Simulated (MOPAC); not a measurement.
# GaSi2NH7F (SMILES [F][GaH][N]([SiH3])[SiH3]) at PM6-D3H4 (COSMO acetonitrile)

What is the vertical singlet–triplet gap of GaSi2NH7F at PM6-D3H4 (COSMO acetonitrile)? 

The results are computed with MOPAC 23.2.5.

7 further runs of the same task are left out: 7 set aside as unsound or not needed.

## (1) The molecule

GaSi2NH7F has 12 atoms, charge 0, and is taken as a singlet. SMILES: `[F][GaH][N]([SiH3])[SiH3]`. Geometry: a GFN2-xTB relaxation, a rough one for these elements and not checked as a minimum. This is one conformer, not always the lowest.

Bond lengths: F1–Ga2 1.745 Å, Ga2–N3 1.860 Å, N3–Si4 1.743 Å, N3–Si5 1.748 Å, Ga2–H6 1.530 Å, Si4–H7 1.473 Å, Si4–H8 1.471 Å, Si4–H9 1.465 Å, Si5–H10 1.469 Å, Si5–H11 1.467 Å, Si5–H12 1.472 Å. Some angles: F1–Ga2–N3 120.1°, Ga2–N3–Si4 116.7°, Ga2–N3–Si5 117.9°, Si4–N3–Si5 123.4°, F1–Ga2–H6 116.0°, N3–Ga2–H6 123.9°, N3–Si4–H7 106.2°, N3–Si4–H8 110.4°, N3–Si4–H9 107.0°, N3–Si5–H10 107.1°.

## (2) Energy and forces at PM6-D3H4 (COSMO acetonitrile)

mol.xyz

```xyz
12
FGaH7NSi2 gradient
F     -1.881740    -0.613290     2.430280
Ga    -1.590460     0.315310     0.982100
N      0.023990     0.144320     0.073710
Si     0.060480     0.711130    -1.574120
Si     1.238390    -0.913680     0.753260
H     -2.713240     1.264260     0.557690
H     -1.053240     1.666500    -1.705620
H     -0.119570    -0.411280    -2.507810
H      1.359280     1.356990    -1.777380
H      1.159270    -0.778350     2.213840
H      2.523520    -0.440630     0.227990
H      0.993320    -2.301260     0.326050
```

job.mop

```
PM6-D3H4 EPS=35.7 1SCF CHARGE=0 PRECISE GRADIENTS AUX(PRECISION=6) THREADS=1
FGaH7NSi2 gradient

F  -1.88174 1 -0.61329 1  2.43028 1
Ga -1.59046 1  0.31531 1  0.98210 1
N   0.02399 1  0.14432 1  0.07371 1
Si  0.06048 1  0.71113 1 -1.57412 1
Si  1.23839 1 -0.91368 1  0.75326 1
H  -2.71324 1  1.26426 1  0.55769 1
H  -1.05324 1  1.66650 1 -1.70562 1
H  -0.11957 1 -0.41128 1 -2.50781 1
H   1.35928 1  1.35699 1 -1.77738 1
H   1.15927 1 -0.77835 1  2.21384 1
H   2.52352 1 -0.44063 1  0.22799 1
H   0.99332 1 -2.30126 1  0.32605 1
```

The run is started by

```sh
$ obabel mol.xyz -omop -xk "PM6-D3H4 EPS=35.7 1SCF CHARGE=0 PRECISE GRADIENTS AUX(PRECISION=6) THREADS=1" -O job.mop
$ mopac job.mop
```

job.out:

```text
MOPAC v23.2.5
PM6-D3H4 CALCULATION RESULTS
[...]
           Empirical Formula: H7 N F Ga Si2  =    12 atoms
      MOLECULAR POINT GROUP   :   C1
[...]
     SCF FIELD WAS ACHIEVED
[...]
          FINAL HEAT OF FORMATION =       -106.33037 KCAL/MOL =    -444.88627 KJ/MOL
          VAN DER WAALS AREA      =        162.61 SQUARE ANGSTROMS
          DIELECTRIC ENERGY       =         -0.26912 EV
          COSMO AREA              =        162.61 SQUARE ANGSTROMS
          COSMO VOLUME            =        166.25 CUBIC ANGSTROMS
          GRADIENT NORM           =         67.98984          =       19.62698 PER ATOM
          IONIZATION POTENTIAL    =         10.397118 EV
          HOMO LUMO ENERGIES (EV) =        -10.397 -0.433
          NO. OF FILLED LEVELS    =         15
          MOLECULAR WEIGHT        =        165.9664         POINT GROUP:  C1
[...]
                             CARTESIAN COORDINATES
   1    F       -1.881740000    -0.613290000     2.430280000
   2   Ga       -1.590460000     0.315310000     0.982100000
   3    N        0.023990000     0.144320000     0.073710000
   4   Si        0.060480000     0.711130000    -1.574120000
   5   Si        1.238390000    -0.913680000     0.753260000
   6    H       -2.713240000     1.264260000     0.557690000
   7    H       -1.053240000     1.666500000    -1.705620000
   8    H       -0.119570000    -0.411280000    -2.507810000
   9    H        1.359280000     1.356990000    -1.777380000
  10    H        1.159270000    -0.778350000     2.213840000
  11    H        2.523520000    -0.440630000     0.227990000
  12    H        0.993320000    -2.301260000     0.326050000
[...]
              NET ATOMIC CHARGES AND DIPOLE CONTRIBUTIONS
  ATOM NO.   TYPE          CHARGE      No. of ELECS.   s-Pop       p-Pop       d-Pop
    1          F          -0.413564        7.4136     1.96291     5.45065
    2         Ga           0.390658        2.6093     1.22572     1.38362
    3          N          -0.645869        5.6459     1.55840     4.08747
    4         Si           0.305190        3.6948     1.16318     1.74386     0.78777
    5         Si           0.281697        3.7183     1.16905     1.76100     0.78825
    6          H           0.195779        0.8042     0.80422
    7          H          -0.013684        1.0137     1.01368
    8          H          -0.021413        1.0214     1.02141
    9          H          -0.023149        1.0231     1.02315
   10          H          -0.018737        1.0187     1.01874
   11          H          -0.015281        1.0153     1.01528
   12          H          -0.021626        1.0216     1.02163
 DIPOLE           X         Y         Z       TOTAL
 POINT-CHG.    -0.570     2.481    -3.659     4.458
 HYBRID         0.090    -0.740     1.036     1.276
 SUM           -0.481     1.741    -2.624     3.185
[...]
 * JOB ENDED NORMALLY *
[...]
```

Wall time 0.12 s (1 thread of Arm Neoverse N1, shared host).

## (3) The triplet, same level

mol.xyz, as its differences from that of step 2:

```diff
@@ -1,3 +1,3 @@
 12
-FGaH7NSi2 gradient
+gradient of FGaH7NSi2
 F     -1.881740    -0.613290     2.430280
```

fgah7nsi2.mop

```
PM6-D3H4 GRADIENTS EPS=35.7 CHARGE=0 1SCF TRIPLET PRECISE UHF THREADS=1 AUX(PRECISION=6)
gradient of FGaH7NSi2

F  -1.88174 1 -0.61329 1  2.43028 1
Ga -1.59046 1  0.31531 1  0.98210 1
N   0.02399 1  0.14432 1  0.07371 1
Si  0.06048 1  0.71113 1 -1.57412 1
Si  1.23839 1 -0.91368 1  0.75326 1
H  -2.71324 1  1.26426 1  0.55769 1
H  -1.05324 1  1.66650 1 -1.70562 1
H  -0.11957 1 -0.41128 1 -2.50781 1
H   1.35928 1  1.35699 1 -1.77738 1
H   1.15927 1 -0.77835 1  2.21384 1
H   2.52352 1 -0.44063 1  0.22799 1
H   0.99332 1 -2.30126 1  0.32605 1
```

The run is started by

```sh
$ obabel mol.xyz -omop -xk "PM6-D3H4 GRADIENTS EPS=35.7 CHARGE=0 1SCF TRIPLET PRECISE UHF THREADS=1 AUX(PRECISION=6)" -O fgah7nsi2.mop
$ mopac fgah7nsi2.mop
```

fgah7nsi2.out, cut to the lines that bear on the results:

```text
MOPAC v23.2.5
PM6-D3H4 CALCULATION RESULTS
[...]
           Empirical Formula: H7 N F Ga Si2  =    12 atoms
      MOLECULAR POINT GROUP   :   C1
[...]
     SCF FIELD WAS ACHIEVED
[...]
          FINAL HEAT OF FORMATION =        -23.51365 KCAL/MOL =     -98.38111 KJ/MOL
          VAN DER WAALS AREA      =        162.61 SQUARE ANGSTROMS
          DIELECTRIC ENERGY       =         -0.52744 EV
          COSMO AREA              =        162.61 SQUARE ANGSTROMS
          COSMO VOLUME            =        166.25 CUBIC ANGSTROMS
          GRADIENT NORM           =        116.73580          =       33.69872 PER ATOM
          IONIZATION POTENTIAL    =          6.750763 EV
          ALPHA SOMO LUMO (EV)    =         -6.751 -0.153
          BETA  SOMO LUMO (EV)    =        -11.143 -3.529
          NO. OF ALPHA ELECTRONS  =         16
          NO. OF BETA  ELECTRONS  =         14
          MOLECULAR WEIGHT        =        165.9664         POINT GROUP:  C1
[...]
                             CARTESIAN COORDINATES
   1    F       -1.881740000    -0.613290000     2.430280000
[...]
              NET ATOMIC CHARGES AND DIPOLE CONTRIBUTIONS
  ATOM NO.   TYPE          CHARGE      No. of ELECS.   s-Pop       p-Pop       d-Pop
    1          F          -0.525976        7.5260     1.96149     5.56449
    2         Ga           0.143725        2.8563     1.45051     1.40576
    3          N          -0.335047        5.3350     1.63768     3.69737
    4         Si           0.372159        3.6278     1.17352     1.79201     0.66230
    5         Si           0.348805        3.6512     1.17727     1.82047     0.65345
    6          H           0.049066        0.9509     0.95093
    7          H          -0.032394        1.0324     1.03239
    8          H           0.005335        0.9947     0.99467
    9          H          -0.010372        1.0104     1.01037
   10          H          -0.027139        1.0271     1.02714
   11          H           0.002121        0.9979     0.99788
   12          H           0.009716        0.9903     0.99028
 DIPOLE           X         Y         Z       TOTAL
 POINT-CHG.     5.175     1.225    -6.982     8.777
 HYBRID        -1.042     0.210     1.116     1.542
 SUM            4.133     1.435    -5.866     7.318
[...]
                    (S**2)  =    2.023452
[...]
 * JOB ENDED NORMALLY *
[...]
```

Run time: 0.12 s. Hardware: 1 thread of Arm Neoverse N1, shared host.

## (4) What came out

At PM6-D3H4 (COSMO acetonitrile):

| quantity | value |
| --- | --- |
| singlet: dipole moment | 3.19 D |
| singlet: HOMO energy | -10.40 eV |
| singlet: LUMO energy | -0.43 eV |
| singlet: HOMO–LUMO gap | 9.96 eV |
| singlet: heat of formation at this unrelaxed shape | -106.3 kcal/mol |
| singlet: largest force on an atom | 2.198 eV/Å |
| triplet: dipole moment | 7.32 D |
| triplet: HOMO energy (over α and β) | -6.75 eV |
| triplet: LUMO energy (over α and β) | -3.53 eV |
| triplet: heat of formation at this unrelaxed shape | -23.5 kcal/mol |
| triplet: ⟨S²⟩ | 2.023 |
| triplet: largest force on an atom | 2.757 eV/Å |
| vertical energy of the triplet above the singlet | 3.591 eV |

What this shows: At this shape the triplet lies 3.59 eV (83 kcal/mol) above the singlet. The largest force (singlet) is 2.20 eV/Å: the shape isn't a stationary point for this species at this level.
